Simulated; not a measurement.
# CH3NSe: an energy map over bond length N1–H4 and angle C2–N1–H4

A grid of calculations on CH3NSe, SMILES N=C[SeH], to see where the energy is lowest and how it rises around there.

The runs use an electronic-structure code; RHF/def2-TZVP.

## Step 1: The starting structure

SMILES `N=C[SeH]`, 6 atoms, charge 0, spin multiplicity 1.

Atoms are counted from 1 here; the program's logs count them from 0.

Bond lengths: N1–C2 1.273 Å, N1–H4 1.034 Å, C2–Se3 1.922 Å, C2–H5 1.115 Å, Se3–H6 1.486 Å. Angles: C2–N1–H4 110.3°, N1–C2–Se3 119.5°, N1–C2–H5 127.2°, Se3–C2–H5 113.3°, C2–Se3–H6 93.8°.

Coordinates:

```xyz
6
CH3NSe
N    -0.8610   -1.0802   -0.4300
C    -0.1158   -0.0824   -0.1652
Se    0.6474    0.0896    1.5905
H    -1.1901   -1.0331   -1.4091
H     0.1694    0.7476   -0.8536
H     1.3501    1.3585    1.2675
```

This geometry comes from a loose relaxation at PBE in a small basis, which is not shown.

## Step 2: Relaxing the molecule

input.yaml

```yaml
crystal:
  periodic: [false, false, false]
  atoms:
    - { symbol: "N", position_ang: [-0.860975, -1.080176, -0.430042] }
    - { symbol: C, position_ang: [-0.115806, -0.082434, -0.165244] }
    - { symbol: Se, position_ang: [0.647406, 0.08958, 1.590517] }
    - { symbol: H, position_ang: [-1.190053, -1.033056, -1.409084] }
    - { symbol: H, position_ang: [0.169359, 0.747629, -0.853602] }
    - { symbol: H, position_ang: [1.35006, 1.358457, 1.267455] }
basis:
  gaussian: { orbitals: def2-TZVP }
hamiltonian:
  xc: hf
output:
  forces: true
relax:
  f_tol: 0.003
  max_steps: 120
```

The run is started by

```
dft run input.yaml --threads 1 --pin off --max-ram 2560MiB --backend cpu --events-out ev --progress --plain --runs-dir out
```

What it wrote, cut to the lines that bear on the results:

```text
Warning: RAYON_NUM_THREADS=1 ignored (pool sized by the plan → 1); use --threads N
[...]
Functional definition: HF
[...]
1036 factors; their error is unknown
[...]
mean field -67862.76127768 eV, -2493.9104779232 hartree, gradient 1.8e-5 eV, S^2 0.000000; 0 other end points of the search recorded, 0 dependent functions left out
[...]
reference -67862.76127768 eV, -2493.9104779232 hartree; 25, 25 occupied and 103, 103 virtual orbitals, 1036 factors
relax step   1: F+E_penalty+E_count = -67862.76127768 eV  Δ(F+E_penalty+E_count) = +0.000e0 eV  max|allowed force component| = 2.147e0 eV/Å  Δτ_max = 0.0000 Å  (35 SCF iters, accepted)
[...]
relax step   7: F+E_penalty+E_count = -67862.86504424 eV  Δ(F+E_penalty+E_count) = -1.377e-5 eV  max|allowed force component| = 3.667e-3 eV/Å  Δτ_max = 0.0011 Å  (33 SCF iters, accepted)
[...]
relax step   8: F+E_penalty+E_count = -67862.86504528 eV  Δ(F+E_penalty+E_count) = -1.039e-6 eV  max|allowed force component| = 1.187e-3 eV/Å  Δτ_max = 0.0004 Å  (32 SCF iters, accepted)
1036 factors; their error is unknown
[...]
mean field -67862.86504528 eV, -2493.9142913118 hartree, gradient 2.0e-5 eV, S^2 0.000000; 1 other end points of the search recorded, 0 dependent functions left out
[...]
reference -67862.86504528 eV, -2493.9142913118 hartree; 25, 25 occupied and 103, 103 virtual orbitals, 1036 factors
Total energy: -67862.86504528 eV, -2493.9142913118 hartree
Atom 0 at    -0.841908    -1.049024    -0.436422 Å, force     0.000126     0.000249     0.000039 eV/Å
Atom 1 at    -0.115390    -0.079158    -0.172994 Å, force    -0.000316    -0.000213    -0.000592 eV/Å
Atom 2 at     0.644591     0.098285     1.569985 Å, force     0.000339    -0.000209     0.001187 eV/Å
Atom 3 at    -1.175684    -1.024046    -1.382253 Å, force    -0.000167    -0.000060    -0.000357 eV/Å
Atom 4 at     0.143095     0.713046    -0.863059 Å, force    -0.000044    -0.000070    -0.000028 eV/Å
Atom 5 at     1.345287     1.340897     1.284743 Å, force     0.000062     0.000303    -0.000249 eV/Å
Dipole moment:     0.146533     0.444134    -0.382571 e Å
```

Run time: 37 s. Hardware: 1 thread of Arm Neoverse N1, shared host; peak memory 0.23 GiB.

Step by step:

```tsv
step	energy from step 1 (eV)	largest force component (eV/Å)
1	0.0000	2.1470
2	-0.0982	0.4089
3	-0.1020	0.1036
4	-0.1031	0.1887
5	-0.1037	0.0258
6	-0.1038	0.0290
7	-0.1038	0.0037
8	-0.1038	0.0012
```

Close pairs (by a distance rule), those that changed most:

```tsv
bond	before (Å)	after (Å)	change (Å)
C2–H5	1.115	1.082	-0.033
N1–C2	1.273	1.240	-0.033
Se3–H6	1.486	1.455	-0.031
N1–H4	1.034	1.003	-0.031
C2–Se3	1.922	1.910	-0.012
```

## Step 3: Plan of the scan

- bond length N1–H4: 15 values from 0.863 to 1.405 Å
- angle C2–N1–H4: 15 values from 77.1 to 147.1 °

Nothing else is relaxed (all other coordinates rigid). Energies count from the relaxed molecule at the same level.

Of the runs on the grid, 3 are shown in the steps below; the others differ only in the two coordinates.

## Step 4: Grid point bond length N1–H4 = 1.172 Å, angle C2–N1–H4 = 112.1°

input.yaml

```yaml
crystal:
  periodic: [false, false, false]
  atoms:
    - { symbol: "N", position_ang: [-0.841908, -1.049024, -0.436422] }
    - { symbol: C, position_ang: [-0.115302, -0.079408, -0.172319] }
    - { symbol: Se, position_ang: [0.64418, 0.097088, 1.570973] }
    - { symbol: H, position_ang: [-1.231804, -1.019846, -1.541281] }
    - { symbol: H, position_ang: [0.14353, 0.713075, -0.861935] }
    - { symbol: H, position_ang: [1.345178, 1.339712, 1.286525] }
basis:
  gaussian: { orbitals: def2-TZVP }
hamiltonian:
  xc: hf
output:
  forces: true
```

The run is started by

```
dft run input.yaml --threads 1 --pin off --max-ram 2560MiB --backend cpu --events-out ev --progress --plain --runs-dir out
```

What it wrote, cut to the lines that bear on the results:

```text
Warning: RAYON_NUM_THREADS=1 ignored (pool sized by the plan → 1); use --threads N
[...]
[... 1 set-up line as earlier in the session ...]
[...]
1036 factors; their error is unknown
[...]
mean field -67862.38280394 eV, -2493.8965692695 hartree, gradient 2.0e-5 eV, S^2 0.000000; 0 other end points of the search recorded, 0 dependent functions left out
[...]
reference -67862.38280394 eV, -2493.8965692695 hartree; 25, 25 occupied and 103, 103 virtual orbitals, 1036 factors
Total energy: -67862.38280394 eV, -2493.8965692695 hartree
Atom 0 at    -0.841908    -1.049024    -0.436422 Å, force    -1.632421    -0.098481    -4.238977 eV/Å
Atom 1 at    -0.115302    -0.079408    -0.172319 Å, force    -0.079911     0.102723    -0.396117 eV/Å
Atom 2 at     0.644180     0.097088     1.570973 Å, force     0.004647    -0.037153     0.077614 eV/Å
Atom 3 at    -1.231804    -1.019846    -1.541281 Å, force     1.692756     0.037226     4.509511 eV/Å
Atom 4 at     0.143530     0.713075    -0.861935 Å, force     0.023366    -0.002311     0.067164 eV/Å
Atom 5 at     1.345178     1.339712     1.286525 Å, force    -0.008438    -0.002004    -0.019194 eV/Å
Dipole moment:     0.150532     0.449298    -0.380816 e Å
```

It took 4 s on 1 thread of Arm Neoverse N1, shared host; peak memory 0.22 GiB.

On the map this point reads 0.48 eV.

## Step 5: Point bond length N1–H4 = 1.056 Å, angle C2–N1–H4 = 102.1°

input.yaml

```yaml
crystal:
  periodic: [false, false, false]
  atoms:
    - { symbol: "N", position_ang: [-0.841908, -1.049024, -0.436422] }
    - { symbol: C, position_ang: [-0.152427, -0.019983, -0.376813] }
    - { symbol: Se, position_ang: [0.74375, 0.43549, 1.2469] }
    - { symbol: H, position_ang: [-1.193213, -1.022734, -1.431927] }
    - { symbol: H, position_ang: [-0.00056, 0.677834, -1.189574] }
    - { symbol: H, position_ang: [1.344456, 1.655746, 0.730616] }
basis:
  gaussian: { orbitals: def2-TZVP }
hamiltonian:
  xc: hf
output:
  forces: true
```

The run is started by

```
dft run input.yaml --threads 1 --pin off --max-ram 2560MiB --backend cpu --events-out ev --progress --plain --runs-dir out
```

What it wrote, cut to the lines that bear on the results:

```text
Warning: RAYON_NUM_THREADS=1 ignored (pool sized by the plan → 1); use --threads N
[...]
[... 1 set-up line as earlier in the session ...]
[...]
1036 factors; their error is unknown
[...]
mean field -67862.72930823 eV, -2493.9093030673 hartree, gradient 1.8e-5 eV, S^2 0.000000; 0 other end points of the search recorded, 0 dependent functions left out
[...]
reference -67862.72930823 eV, -2493.9093030673 hartree; 25, 25 occupied and 103, 103 virtual orbitals, 1036 factors
Total energy: -67862.72930823 eV, -2493.9093030673 hartree
Atom 0 at    -0.841908    -1.049024    -0.436422 Å, force    -0.717073     0.466910    -2.756248 eV/Å
Atom 1 at    -0.152427    -0.019983    -0.376813 Å, force     0.486413     0.342149     0.714729 eV/Å
Atom 2 at     0.743750     0.435490     1.246900 Å, force     0.052821     0.056374     0.043852 eV/Å
Atom 3 at    -1.193213    -1.022734    -1.431927 Å, force     0.163704    -0.849968     1.932285 eV/Å
Atom 4 at    -0.000560     0.677834    -1.189574 Å, force     0.010331    -0.015840     0.055654 eV/Å
Atom 5 at     1.344456     1.655746     0.730616 Å, force     0.003804     0.000375     0.009729 eV/Å
Dipole moment:     0.111846     0.430158    -0.451819 e Å
```

Run time: 4 s. Hardware: 1 thread of Arm Neoverse N1, shared host; peak memory 0.22 GiB.

On the map this point reads 0.14 eV.

## Step 6: The run at bond length N1–H4 = 1.018 Å, angle C2–N1–H4 = 112.1°

input.yaml

```yaml
crystal:
  periodic: [false, false, false]
  atoms:
    - { symbol: "N", position_ang: [-0.841908, -1.049024, -0.436422] }
    - { symbol: C, position_ang: [-0.115302, -0.079408, -0.172319] }
    - { symbol: Se, position_ang: [0.64418, 0.097088, 1.570973] }
    - { symbol: H, position_ang: [-1.180572, -1.02368, -1.396104] }
    - { symbol: H, position_ang: [0.14353, 0.713075, -0.861935] }
    - { symbol: H, position_ang: [1.345178, 1.339712, 1.286525] }
basis:
  gaussian: { orbitals: def2-TZVP }
hamiltonian:
  xc: hf
output:
  forces: true
```

The run is started by

```
dft run input.yaml --threads 1 --pin off --max-ram 2560MiB --backend cpu --events-out ev --progress --plain --runs-dir out
```

What it wrote, cut to the lines that bear on the results:

```text
Warning: RAYON_NUM_THREADS=1 ignored (pool sized by the plan → 1); use --threads N
[...]
[... 1 set-up line as earlier in the session ...]
[...]
1036 factors; their error is unknown
[...]
mean field -67862.86007880 eV, -2493.9141087973 hartree, gradient 1.8e-5 eV, S^2 0.000000; 0 other end points of the search recorded, 0 dependent functions left out
[...]
reference -67862.86007880 eV, -2493.9141087973 hartree; 25, 25 occupied and 103, 103 virtual orbitals, 1036 factors
Total energy: -67862.86007880 eV, -2493.9141087973 hartree
Atom 0 at    -0.841908    -1.049024    -0.436422 Å, force    -0.226986    -0.009078    -0.597406 eV/Å
Atom 1 at    -0.115302    -0.079408    -0.172319 Å, force    -0.007812     0.009741    -0.038280 eV/Å
Atom 2 at     0.644180     0.097088     1.570973 Å, force     0.000716    -0.003359     0.007728 eV/Å
Atom 3 at    -1.180572    -1.023680    -1.396104 Å, force     0.232116     0.002023     0.623752 eV/Å
Atom 4 at     0.143530     0.713075    -0.861935 Å, force     0.002603     0.000565     0.006004 eV/Å
Atom 5 at     1.345178     1.339712     1.286525 Å, force    -0.000638     0.000108    -0.001799 eV/Å
Dipole moment:     0.146386     0.444211    -0.383103 e Å
```

Wall time 4 s (1 thread of Arm Neoverse N1, shared host); peak memory 0.22 GiB.

On the map this point reads 0.0050 eV.

## Step 7: Energy over the grid

225 points were computed. Energies in eV, from the relaxed molecule at the same level:

```csv
"angle C2–N1–H4 (°) ↓, bond length N1–H4 (Å) →",0.863,0.902,0.940,0.979,1.018,1.056,1.095,1.134,1.172,1.211,1.250,1.289,1.327,1.366,1.405
147.1,1.19,0.89,0.72,0.66,0.69,0.77,0.91,1.09,1.30,1.53,1.77,2.03,2.28,2.55,2.81
142.1,1.07,0.76,0.59,0.52,0.54,0.63,0.76,0.93,1.13,1.36,1.60,1.85,2.10,2.35,2.61
137.1,0.95,0.64,0.46,0.39,0.41,0.48,0.61,0.78,0.97,1.19,1.43,1.67,1.92,2.17,2.42
132.1,0.84,0.52,0.35,0.27,0.28,0.35,0.48,0.64,0.83,1.04,1.27,1.51,1.75,2.00,2.25
127.1,0.75,0.43,0.25,0.17,0.17,0.24,0.36,0.52,0.70,0.91,1.13,1.37,1.61,1.85,2.10
122.1,0.68,0.36,0.17,0.08,0.08,0.15,0.26,0.42,0.59,0.80,1.02,1.25,1.49,1.73,1.97
117.1,0.64,0.31,0.12,0.03,0.03,0.08,0.20,0.35,0.52,0.72,0.94,1.17,1.40,1.64,1.88
112.1,0.64,0.30,0.11,0.01,0.00,0.06,0.17,0.31,0.48,0.68,0.89,1.12,1.35,1.58,1.82
107.1,0.68,0.34,0.14,0.04,0.02,0.07,0.18,0.32,0.48,0.68,0.89,1.11,1.33,1.57,1.80
102.1,0.76,0.42,0.21,0.11,0.09,0.14,0.23,0.37,0.53,0.72,0.93,1.15,1.37,1.60,1.83
97.1,0.89,0.55,0.34,0.23,0.21,0.25,0.34,0.48,0.64,0.82,1.02,1.24,1.46,1.68,1.91
92.1,1.08,0.73,0.52,0.41,0.38,0.42,0.51,0.64,0.79,0.98,1.18,1.39,1.60,1.83,2.05
87.1,1.34,0.98,0.77,0.65,0.62,0.65,0.74,0.86,1.02,1.20,1.39,1.60,1.81,2.03,2.26
82.1,1.66,1.30,1.08,0.96,0.92,0.95,1.04,1.16,1.31,1.48,1.68,1.88,2.09,2.31,2.53
77.1,2.05,1.69,1.47,1.34,1.30,1.33,1.40,1.52,1.67,1.84,2.03,2.24,2.45,2.66,2.89
```

On the same grid, dipole moment (D):

```tsv
angle C2–N1–H4 (°) ↓, bond length N1–H4 (Å) →	0.863	0.902	0.940	0.979	1.018	1.056	1.095	1.134	1.172	1.211	1.250	1.289	1.327	1.366	1.405
147.1	2.14	2.14	2.14	2.15	2.15	2.16	2.17	2.18	2.19	2.19	2.20	2.20	2.20	2.19	2.18
142.1	2.27	2.27	2.27	2.28	2.28	2.29	2.29	2.30	2.30	2.30	2.30	2.30	2.30	2.29	2.27
137.1	2.39	2.39	2.40	2.40	2.40	2.41	2.41	2.42	2.42	2.42	2.42	2.41	2.40	2.39	2.38
132.1	2.51	2.51	2.51	2.52	2.52	2.52	2.53	2.53	2.53	2.53	2.53	2.52	2.52	2.51	2.50
127.1	2.62	2.62	2.62	2.63	2.63	2.63	2.64	2.64	2.64	2.64	2.64	2.63	2.63	2.62	2.61
122.1	2.71	2.72	2.72	2.73	2.73	2.73	2.74	2.74	2.74	2.74	2.74	2.74	2.73	2.73	2.72
117.1	2.80	2.81	2.81	2.82	2.82	2.83	2.83	2.83	2.83	2.84	2.83	2.83	2.83	2.83	2.82
112.1	2.88	2.89	2.89	2.90	2.90	2.91	2.91	2.92	2.92	2.92	2.92	2.92	2.92	2.92	2.91
107.1	2.95	2.95	2.96	2.97	2.98	2.98	2.99	2.99	3.00	3.00	3.00	3.00	3.00	3.00	2.99
102.1	3.01	3.01	3.02	3.03	3.04	3.04	3.05	3.06	3.06	3.06	3.06	3.07	3.07	3.06	3.06
97.1	3.05	3.06	3.07	3.08	3.09	3.10	3.10	3.11	3.11	3.12	3.12	3.12	3.12	3.12	3.12
92.1	3.09	3.10	3.11	3.12	3.13	3.14	3.15	3.15	3.16	3.16	3.17	3.17	3.17	3.17	3.17
87.1	3.12	3.13	3.14	3.15	3.16	3.17	3.18	3.19	3.19	3.20	3.20	3.21	3.21	3.21	3.21
82.1	3.13	3.14	3.15	3.16	3.18	3.19	3.20	3.21	3.22	3.23	3.23	3.24	3.24	3.24	3.24
77.1	3.14	3.15	3.16	3.17	3.18	3.20	3.21	3.22	3.24	3.25	3.26	3.27	3.28	3.28	3.28
```

## Step 8: Outcome

```
               quantity                                                                                                                                                  value
           lowest point                                                                                        bond length N1–H4 = 1.018 Å, angle C2–N1–H4 = 112.1°, 0.0050 eV
 highest computed point                                                                          bond length N1–H4 = 1.405 Å, angle C2–N1–H4 = 77.1°, 2.88 eV above the lowest
      dipole moment (D)  2.14 at bond length N1–H4 = 0.863 Å, angle C2–N1–H4 = 147.1° to 3.28 at bond length N1–H4 = 1.405 Å, angle C2–N1–H4 = 77.1°; 2.90 at the lowest point
time for the whole task                                                                                                                        16 min on 1 thread, shared host
```

In words: The lowest computed point is at bond length N1–H4 = 1.018 Å, angle C2–N1–H4 = 112.1°, 0.0050 eV from the relaxed molecule at the same level. The grid is coarse, so the lowest point of the scanned range may lie between grid points; coordinates that were held can hide deeper minima. The grid shows no well of another kind. The highest computed point, bond length N1–H4 = 1.405 Å, angle C2–N1–H4 = 77.1°, lies 2.88 eV above the lowest. Round the minimum the two coordinates are nearly uncoupled.
